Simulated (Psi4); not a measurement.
**ClK (SMILES [Cl][K]) at SCS(N)-MP2/def2-SVPD (density fitting)**

We compute a geometry optimisation of ClK. 

The calculation is run with Psi4 1.11.

## 1. The molecule

The species is ClK (2 atoms), typed as a singlet with charge 0. SMILES: `[Cl][K]`. Geometry: a rough force-field guess. The run starts from this shape.

Bond lengths: Cl1–K2 2.779 Å.

## 2. A geometry optimisation at SCS(N)-MP2/def2-SVPD (density fitting)

The input, input.in:

```
memory 1.6 GB

molecule {
  0 1
  Cl
  K 1 2.779224
}

set scf_type df
set freeze_core true
set geom_maxiter 40

e_tot, wfn = optimize("scs(n)-mp2/def2-SVPD", return_wfn=True)
```

On the command line:

```bash
$ psi4 -n 1 input.in input.out
```

input.out:

```text
Psi4 1.11 release

         ----------------------------------------------------------
                                   FINDIF
         ----------------------------------------------------------

  Using finite-differences of energies to determine gradients.
    Generating geometries for use with 3-point formula.
    Displacement size will be 5.00e-03.
    Number of atoms is 2.
    Number of symmetric SALCs is 1.
    Translations projected? 1. Rotations projected? 1.
    Number of geometries (including reference) is 3.
 3 displacements needed ...

  //>>>>>>>>>>>>>>>>>>>>>>>>>>>>>>>>>>>//
  //    FiniteDifference Computations  //
  //<<<<<<<<<<<<<<<<<<<<<<<<<<<<<<<<<<<//

    -----------------------------------------------------------------------
                               Psi4 1.11 release

    h
    h
    h

    -----------------------------------------------------------------------

    Memory:     1.5 GiB
    Threads:    1
                ecpint, einsums, f̶o̶r̶t̶e̶, gauxc, gcp, g̶d̶m̶a̶, geometric, g̶p̶u̶_̶d̶f̶c̶c̶,
                i̶n̶t̶e̶g̶r̶a̶t̶o̶r̶x̶x̶, i̶p̶i̶, libefp, m̶d̶i̶, m̶p̶2̶d̶, m̶r̶c̶c̶, ooo,
                o̶p̶e̶n̶f̶e̶r̶m̶i̶o̶n̶p̶s̶i̶4̶, pcmsolver, p̶s̶i̶4̶f̶o̶c̶k̶c̶i̶, p̶s̶i̶x̶a̶s̶,
                p̶y̶e̶i̶n̶s̶u̶m̶s̶, r̶e̶s̶p̶, s̶i̶m̶i̶n̶t̶, s̶n̶s̶m̶p̶2̶,
                v̶2̶r̶d̶m̶_̶c̶a̶s̶s̶c̶f̶

[... 161 lines left out ...]
    One-Electron Energy =               -1584.2258031782275793
[... 297 lines left out ...]
   @DF-RHF iter   9: -1058.52763987546655   -2.04636e-11   1.85503e-08 DIIS
[... 308 lines left out ...]
   @DF-RHF iter   1: -1058.47508345235383   -5.15151e-01   8.88478e-03 DIIS/ADIIS
[... 243 lines left out ...]
	SCS-MP2 Total Energy (a.u.)        : -1058.67271414798802
[... 200 lines left out ...]
 Dipole X            :          0.0000000            0.0000000            0.0000000
[... 283 lines left out ...]
   @DF-RHF iter  12: -1058.52750907152654    6.82121e-13   7.88463e-11 DIIS
[... 308 lines left out ...]
   @DF-RHF iter   4: -1058.52751276385834   -5.12671e-05   5.45481e-05 DIIS
[... 243 lines left out ...]
	SCS-MP2-VDW Total Energy (a.u.)    : -1058.68931847039812
[... 220 lines left out ...]
 OEINTS: Overlap, kinetic, potential, dipole, and quadrupole integrals
[... 271 lines left out ...]
  @DF-RHF Final Energy: -1058.52750360377649
[... 300 lines left out ...]
   @DF-RHF iter   7: -1058.52751172927742   -3.17445e-08   5.02964e-07 DIIS
[... 278 lines left out ...]
    Forces are for mass-weighted, symmetry-adapted cartesians [a0].
[... 22 lines left out ...]
	        --- Internal Coordinate Step in ANG or DEG, aJ/ANG or AJ/DEG ---
	-------------------------------------------------------------------------------
	           Coordinate      Previous         Force          Change          New
	           ----------      --------        ------          ------        ------
	               R(1,2)       2.81329        0.00004        0.00004       2.81334
	-------------------------------------------------------------------------------

	                                 ==> Convergence Check <==

	Measures of convergence in internal coordinates in au.

	Criteria marked as inactive (o), active & met (*), and active & unmet ( ).

	----------------------------------------------------------------------------------------------
	   Step    Total Energy     Delta E     Max Force     RMS Force      Max Disp      RMS Disp
	----------------------------------------------------------------------------------------------
	  Convergence Criteria     1.00e-06 *    3.00e-04 *             o    1.20e-03 *             o
	----------------------------------------------------------------------------------------------
	     3   -1058.60114620   -6.71e-08 *    4.34e-06 *    4.34e-06 o    8.27e-05 *    8.27e-05 o  ~
	----------------------------------------------------------------------------------------------

Next Geometry in Ang
	Fragment 1 (Ang)

	   Cl   0.0000000000   0.0000000000  -1.4826745172
	    K   0.0000000000   0.0000000000   1.3306617572

    Final optimized geometry and variables:
    Molecular point group: c2v
    Full point group: C_inf_v

    Geometry (in Angstrom), charge = 0, multiplicity = 1:

    CL
    K             1    2.813293

    Psi4 run time: 0:00:06.39

[set-up sections that repeat, and orbital energies of the middle runs, are left out above]
```

On the terminal:

```text
Optimizer: Optimization complete!
```

Wall time 7.5 s (1 thread of AMD EPYC 9R45 (Zen 5), shared host); peak memory 0.26 GiB.

The path in brief:

```
step  energy from the first frame kept (eV)  largest force (eV/Å)
   0                                 0.0000                0.1742
   1                                -0.0029                0.0042
   2                                -0.0029                0.0002
```

After the run. Bond lengths: Cl1–K2 2.813 Å.

## 3. Summary of results

At SCS(N)-MP2/def2-SVPD (density fitting):

| quantity | value |
| --- | --- |
| total energy at the end | -1058.60115 Eh |
| correlation energy | -73.6 mEh |
| bond length | 2.813 Å |

In words: At the final geometry: Bond lengths: Cl1–K2 2.813 Å. The optimisation took 3 steps and changed the energy by -0.003 eV.
